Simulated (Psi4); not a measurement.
**CH2BrF (bromofluoromethane) at B3LYP/6-31G(d) (Cartesian functions)**

What is the energy change on altering one bond length of CH2BrF (bromofluoromethane) at B3LYP/6-31G* (Cartesian functions)? 

The results are computed with Psi4 1.11.

### 1 The molecule

CH2BrF has 5 atoms, charge 0, and is taken as a singlet. SMILES: `FCBr`. Geometry: relaxed at PBE0-D4/def2-TZVP.

Bond lengths: F1–C2 1.352 Å, C2–Br3 1.935 Å, C2–H4 1.088 Å, C2–H5 1.088 Å. Angles: F1–C2–Br3 110.7°, F1–C2–H4 109.8°, F1–C2–H5 109.8°, Br3–C2–H4 106.9°, Br3–C2–H5 106.9°, H4–C2–H5 112.8°.

### 2 A single-point energy at B3LYP/6-31G(d) (Cartesian functions)

Contents of job.in:

```
memory 1.6 GB

molecule {
  0 1
  F      0.686900     1.170700     0.163000
  C      0.150000    -0.066700     0.076600
  Br    -1.544900    -0.012500    -0.855200
  H      0.807700    -0.713600    -0.500400
  H     -0.049700    -0.451500     1.074600
  symmetry c1
}

set {
  basis                6-31G*
  reference            rks
  puream               false
  e_convergence        1e-09
  d_convergence        1e-08
  scf_type             pk
  dft_radial_points    99
  dft_spherical_points 590
}

e, wfn = energy('b3lyp', return_wfn=True)
oeprop(wfn, 'QUADRUPOLE', 'DIPOLE', 'MULLIKEN_CHARGES')
```

On the command line:

```console
$ psi4 -i job.in -o job.out -n 1
```

job.out, cut to the lines that bear on the results:

```text
[...]
  Running in c1 symmetry.
[...]
  Nuclear repulsion =  165.599950115926788
[...]
  Multiplicity = 1
[...]
  Nalpha       = 26
  Nbeta        = 26
[...]
    Number of basis functions: 69
[...]
   @RKS iter   1: -2712.67897396118451   -1.41071e+00   2.36977e-02 ADIIS/DIIS
[...]
   @RKS iter  11: -2713.01692600072920   -4.54747e-13   1.70847e-09 DIIS
[...]
 Multipole Moments:
 ------------------------------------------------------------------------------------
     Multipole            Electronic (a.u.)      Nuclear  (a.u.)        Total (a.u.)
 ------------------------------------------------------------------------------------
 L = 1.  Multiply by 2.5417464519 to convert [e a0] to [Debye]
 Dipole X            :         -5.5802442            5.9625324            0.3822882
 Dipole Y            :          0.2632607           -0.8002815           -0.5370208
 Dipole Z            :         -3.0819163            3.3794080            0.2974917
 Magnitude           :                                                    0.7232129
 L = 2.  Multiply by 1.3450342976 to convert [e a0^2] to [Debye ang]
 Quadrupole XX       :       -191.3795129          170.1973391          -21.1821738
 Quadrupole XY       :        -54.9408763           53.0676521           -1.8732242
[...]
  Mulliken Charges: (a.u.)
   Center  Symbol    Alpha    Beta     Spin     Total
       1     F     4.62910  4.62910  0.00000 -0.25819
       2     C     3.01074  3.01074  0.00000 -0.02148
       3    BR    17.54642 17.54642  0.00000 -0.09285
       4     H     0.40687  0.40687  0.00000  0.18626
       5     H     0.40687  0.40687  0.00000  0.18626
   Total alpha = 26.00000, Total beta = 26.00000, Total charge = -0.00000
    Psi4 run time: 0:00:04.97
```

Wall time 6 s (1 thread of Intel Xeon 6975P-C (Granite Rapids), shared host); peak memory 0.69 GiB.

### 3 The distorted shape

Contents of job.py:

```python
import psi4

psi4.set_memory('1600 MB')
psi4.set_num_threads(1)
psi4.core.set_output_file('ch2brf.out', False)

mol = psi4.geometry("""
0 1
F      0.358027     1.494173     0.451521
C     -0.178873     0.256773     0.365121
Br    -1.873773     0.310973    -0.566679
H      0.807700    -0.713600    -0.500400
H     -0.378573    -0.128027     1.363121
symmetry c1
""")

options = {'puream': False, 'e_convergence': 1e-09, 'd_convergence': 1e-08, 'scf_type': 'pk', 'dft_radial_points': 99, 'dft_spherical_points': 590}
psi4.set_options(options)

result, w = psi4.energy('b3lyp/6-31G*', molecule=mol, return_wfn=True)
psi4.oeprop(w, 'DIPOLE', 'MAYER_INDICES', 'LOWDIN_CHARGES', title='B3LYP')
print(f'total energy {result:.8f} hartree = {result * 27.211386:.5f} eV')
for k, v in sorted(psi4.core.scalar_variables().items()):
    print(f'{k:45s} {v:18.10f}')
```

On the command line:

```console
$ python job.py
```

ch2brf.out, cut to the lines that bear on the results:

```text
[...]
  Running in c1 symmetry.
[...]
  Nuclear repulsion =  163.117488730874044
[...]
  Multiplicity = 1
[...]
  Nalpha       = 26
  Nbeta        = 26
[...]
    Number of basis functions: 69
[...]
   @RKS iter   2: -2712.57163777408960    2.28500e-02   2.29740e-02 ADIIS/DIIS
[...]
   @RKS iter  10: -2712.94403460268768   -4.69754e-10   3.01365e-08 DIIS
[...]
  @RKS Final Energy: -2712.94403460269086
[...]
 Multipole Moments:
 ------------------------------------------------------------------------------------
     Multipole            Electronic (a.u.)      Nuclear  (a.u.)        Total (a.u.)
 ------------------------------------------------------------------------------------
 L = 1.  Multiply by 2.5417464519 to convert [e a0] to [Debye]
 Dipole X            :         -6.1066625            6.2930346            0.1863720
 Dipole Y            :          0.7418819           -1.1253569           -0.3834751
 Dipole Z            :         -2.7366568            3.0894578            0.3528010
 Magnitude           :                                                    0.5534042
[...]
```

On the terminal:

```text
total energy -2712.94403460 hartree = -73822.96732 eV
CURRENT ENERGY                                  -2712.9440346027
CURRENT REFERENCE ENERGY                        -2712.9440346027
DD SOLVATION ENERGY                                 0.0000000000
DFT FUNCTIONAL TOTAL ENERGY                     -2712.9440346027
DFT TOTAL ENERGY                                -2712.9440346027
DFT VV10 ENERGY                                     0.0000000000
DFT XC ENERGY                                     -86.7307644079
GRID ELECTRONS ALPHA                               25.9999999808
GRID ELECTRONS BETA                                25.9999999808
GRID ELECTRONS TOTAL                               51.9999999617
NUCLEAR REPULSION ENERGY                          163.1174887309
ONE-ELECTRON ENERGY                             -4097.8879253493
PCM POLARIZATION ENERGY                             0.0000000000
PE ENERGY                                           0.0000000000
SCF ITERATION ENERGY                            -2712.9440346027
SCF ITERATIONS                                     11.0000000000
SCF TOTAL ENERGY                                -2712.9440346027
TWO-ELECTRON ENERGY                              1308.5571664236
XC GRID RADIAL POINTS                              99.0000000000
XC GRID SPHERICAL POINTS                          590.0000000000
XC GRID TOTAL POINTS                           277235.0000000000
```

Run time: 6.3 s. Hardware: 1 thread of Intel Xeon 6975P-C (Granite Rapids), shared host; peak memory 0.69 GiB.

### 4 Outcome

At B3LYP/6-31G* (Cartesian functions):

| quantity | value |
| --- | --- |
| first shape: total energy | -2713.01693 Eh |
| first shape: dipole moment | 1.84 D |
| first shape: HOMO energy | -7.88 eV |
| first shape: LUMO energy | -0.25 eV |
| first shape: HOMO–LUMO gap | 7.63 eV |
| distorted shape: total energy | -2712.94403 Eh |
| distorted shape: dipole moment | 1.41 D |
| distorted shape: HOMO energy | -7.76 eV |
| distorted shape: LUMO energy | -1.26 eV |
| distorted shape: HOMO–LUMO gap | 6.50 eV |
| energy change with the C2–H4 bond stretched from 1.088 to 1.632 Å | 1.983 eV |

One bond (distorted shape) is far stretched, which a spin-restricted single reference describes badly; a broken-symmetry solution may lie lower. With the C2–H4 bond stretched from 1.088 to 1.632 Å the energy rises by 1.98 eV (191 kJ/mol). The first shape isn't relaxed at this level, so the change isn't measured from a minimum. A restricted reference can't describe the breaking bond well at this length.
